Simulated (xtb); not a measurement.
# GFN0-xTB run of C4H12Al− (SMILES [CH3][Al-]([CH3])([CH3])[CH3])

What is the energy change on altering one bond length of C4H12Al− at GFN0-xTB? 

The results are computed with xtb 6.7.1.

1 further run of the same task is left out (set aside as unsound or not needed).

## Step 1: The system as given

C4H12Al− has 17 atoms, charge -1, and is taken as a singlet. As SMILES, `[CH3][Al-]([CH3])([CH3])[CH3]`. Geometry: a GFN2-xTB relaxation, a rough one for these elements and not checked as a minimum.

Bond lengths: C1–Al2 2.049 Å, Al2–C3 2.049 Å, Al2–C4 2.049 Å, Al2–C5 2.049 Å, C1–H6 1.098 Å, C1–H7 1.098 Å, C1–H8 1.098 Å, C3–H9 1.098 Å, C3–H10 1.098 Å, C3–H11 1.098 Å, C4–H12 1.098 Å, C4–H13 1.098 Å, C4–H14 1.098 Å, C5–H15 1.098 Å, C5–H16 1.098 Å, C5–H17 1.098 Å. Some angles: C1–Al2–C3 109.5°, C1–Al2–C4 109.2°, C1–Al2–C5 109.5°, C3–Al2–C4 109.3°, C3–Al2–C5 109.6°, C4–Al2–C5 109.6°, Al2–C1–H6 113.5°, Al2–C1–H7 113.0°, Al2–C1–H8 113.1°, Al2–C3–H9 113.3°.

## Step 2: Energy and gradient at GFN0-xTB

.CHRG reads:

```
-1
```

.UHF reads:

```
0
```

in.coord reads:

```
$coord angs
    -0.4736600     0.7678700    -1.8376300  C
    -0.0003400     0.0030100     0.0036300  Al
     1.9729100     0.3741400     0.4131900  C
    -0.3225100    -2.0206400    -0.0030800  C
    -1.1773600     0.8824100     1.4324800  C
    -0.3118900     1.8507400    -1.9161400  H
     0.1154800     0.3232700    -2.6507700  H
    -1.5238800     0.6067700    -2.1148000  H
     2.2973000    -0.0262400     1.3825600  H
     2.2204600     1.4433500     0.4385100  H
     2.6518700    -0.0671700    -0.3285900  H
    -0.0894600    -2.5028600     0.9551800  H
     0.2846200    -2.5465000    -0.7518500  H
    -1.3627700    -2.2934500    -0.2245100  H
    -2.2506700     0.7187800     1.2687700  H
    -0.9759900     0.5144400     2.4472500  H
    -1.0541000     1.9720900     1.4858100  H
$end
```

The run is started by

```
$ xtb in.coord --gfn 0 --grad --json > run.log
```

The program printed:

```text
* xtb version 6.7.1
[...]
          :  # basis functions                  50          :
[...]
          :  # electrons                        32          :
[...]
 Zeroth order Hamiltonian       ...        0 min,  0.001 sec ( 10.484%)
[...]
         ::                     SUMMARY                     ::
         :::::::::::::::::::::::::::::::::::::::::::::::::::::
         :: total energy             -17.872161223180 Eh    ::
         :: gradient norm              0.006117972326 Eh/a0 ::
         :: HOMO-LUMO gap              6.563225434519 eV    ::
         ::.................................................::
         :: H0 energy                -16.922507898664 Eh    ::
         :: repulsion energy           0.234100341182 Eh    ::
         :: electrostat energy        -1.178638912724 Eh    ::
         :: -> Gsolv                   0.000000000000 Eh    ::
         ::    -> Gsasa                0.000000000000 Eh    ::
         ::    -> Gshift               0.000000000000 Eh    ::
         :: dispersion energy         -0.005114752975 Eh    ::
         :: short-range corr.          0.000000000000 Eh    ::
         :: add. restraining           0.000000000000 Eh    ::
         :: total charge              -1.000000000000 e     ::
         :::::::::::::::::::::::::::::::::::::::::::::::::::::
[...]
        16        2.0000           -0.4254746             -11.5778 (HOMO)
        17                         -0.1842805              -5.0145 (LUMO)
[...]
     #   Z          covCN         q      C6AA      α(0)
     1   6 C        3.597    -0.486    36.141     8.787
     2  13 Al       3.306     0.339   138.344    22.904
     3   6 C        3.597    -0.486    36.154     8.788
     4   6 C        3.597    -0.486    36.142     8.787
     5   6 C        3.597    -0.486    36.148     8.788
     6   1 H        0.924     0.050     2.318     2.381
     7   1 H        0.923     0.050     2.314     2.379
     8   1 H        0.923     0.050     2.315     2.379
     9   1 H        0.924     0.050     2.315     2.379
    10   1 H        0.924     0.050     2.317     2.380
    11   1 H        0.923     0.051     2.312     2.378
    12   1 H        0.924     0.050     2.317     2.381
    13   1 H        0.923     0.051     2.313     2.378
    14   1 H        0.924     0.050     2.316     2.380
[...]
          | TOTAL ENERGY              -17.872161223180 Eh   |
          | GRADIENT NORM               0.006117972326 Eh/α |
          | HOMO-LUMO GAP               6.563225434519 eV   |
           -------------------------------------------------
[...]
```

Standard error:

```text
normal termination of xtb
```

It took 0.047 s on 1 thread of Intel Xeon Platinum 8259CL at 2.50GHz (Skylake/Cascade Lake), shared host.

## Step 3: The distorted shape, same level

xcontrol reads:

```
$chrg -1
$spin 0
$end
```

input.xyz reads:

```xyz
17

C     -0.650399     0.901248    -1.593692
Al    -0.177079     0.136388     0.247568
C      1.796171     0.507518     0.657128
C     -0.499249    -1.887262     0.240858
C     -1.354099     1.015788     1.676418
H     -0.488629     1.984118    -1.672202
H      0.115480     0.323270    -2.650770
H     -1.700619     0.740148    -1.870862
H      2.120561     0.107138     1.626498
H      2.043721     1.576728     0.682448
H      2.475131     0.066208    -0.084652
H     -0.266199    -2.369482     1.199118
H      0.107881    -2.413122    -0.507912
H     -1.539509    -2.160072     0.019428
H     -2.427409     0.852158     1.512708
H     -1.152729     0.647818     2.691188
H     -1.230839     2.105468     1.729748
```

The run is started by

```
$ xtb --grad --gfn 0 --json --input xcontrol -P 1 -- input.xyz > out.txt 2> xtb.err
```

The program printed:

```text
* xtb version 6.7.1
[...]
          :  # basis functions                  50          :
[...]
          :  # electrons                        32          :
[...]
 Zeroth order Hamiltonian       ...        0 min,  0.001 sec ( 10.379%)
[...]
         ::                     SUMMARY                     ::
         :::::::::::::::::::::::::::::::::::::::::::::::::::::
         :: total energy             -17.841617267363 Eh    ::
         :: gradient norm              0.080304793617 Eh/a0 ::
         :: HOMO-LUMO gap              5.958437811834 eV    ::
         ::.................................................::
         :: H0 energy                -16.871876566138 Eh    ::
         :: repulsion energy           0.217528177596 Eh    ::
         :: electrostat energy        -1.181914746900 Eh    ::
         :: -> Gsolv                   0.000000000000 Eh    ::
         ::    -> Gsasa                0.000000000000 Eh    ::
         ::    -> Gshift               0.000000000000 Eh    ::
         :: dispersion energy         -0.005354131922 Eh    ::
         :: short-range corr.          0.000000000000 Eh    ::
         :: add. restraining           0.000000000000 Eh    ::
         :: total charge              -1.000000000000 e     ::
         :::::::::::::::::::::::::::::::::::::::::::::::::::::
[...]
        16        2.0000           -0.4252439             -11.5715 (HOMO)
        17                         -0.2062754              -5.6130 (LUMO)
[...]
     #   Z          covCN         q      C6AA      α(0)
     1   6 C        3.136    -0.473    44.414    10.877
     2  13 Al       3.306     0.341   138.276    22.898
     3   6 C        3.597    -0.482    36.030     8.773
     4   6 C        3.597    -0.482    36.015     8.771
     5   6 C        3.597    -0.487    36.174     8.791
     6   1 H        0.924     0.062     2.179     2.309
     7   1 H        0.463    -0.012     5.564     4.101
     8   1 H        0.923     0.062     2.177     2.308
     9   1 H        0.924     0.051     2.310     2.377
    10   1 H        0.924     0.052     2.296     2.370
    11   1 H        0.923     0.055     2.263     2.352
    12   1 H        0.924     0.051     2.312     2.378
    13   1 H        0.923     0.055     2.263     2.352
    14   1 H        0.924     0.052     2.294     2.369
[...]
          | TOTAL ENERGY              -17.841617267363 Eh   |
          | GRADIENT NORM               0.080304793617 Eh/α |
          | HOMO-LUMO GAP               5.958437811834 eV   |
           -------------------------------------------------
[...]
```

Standard error:

```text
normal termination of xtb
```

Wall time 0.048 s (1 thread of Intel Xeon Platinum 8259CL at 2.50GHz (Skylake/Cascade Lake), shared host).

## Step 4: What came out

Level: GFN0-xTB.

```
                                                         quantity          value
                                        first shape: total energy   -17.87216 Eh
                                         first shape: HOMO energy      -11.58 eV
                                         first shape: LUMO energy       -5.01 eV
                                       first shape: HOMO–LUMO gap        6.56 eV
                                   first shape: dispersion energy  -13.43 kJ/mol
                            first shape: largest force on an atom     0.154 eV/Å
                      first shape: mean polarisability (D4 model)     86.6 bohr³
                                    distorted shape: total energy   -17.84162 Eh
                                     distorted shape: HOMO energy      -11.57 eV
                                     distorted shape: LUMO energy       -5.61 eV
                                   distorted shape: HOMO–LUMO gap        5.96 eV
                               distorted shape: dispersion energy  -14.06 kJ/mol
                        distorted shape: largest force on an atom     3.293 eV/Å
                  distorted shape: mean polarisability (D4 model)     90.1 bohr³
energy change with the C1–H7 bond stretched from 1.098 to 1.428 Å       0.831 eV
```

What this shows: With the C1–H7 bond stretched from 1.098 to 1.428 Å the energy rises by 0.83 eV (19.2 kcal/mol). The first shape isn't relaxed at this level, so the change isn't measured from a minimum.
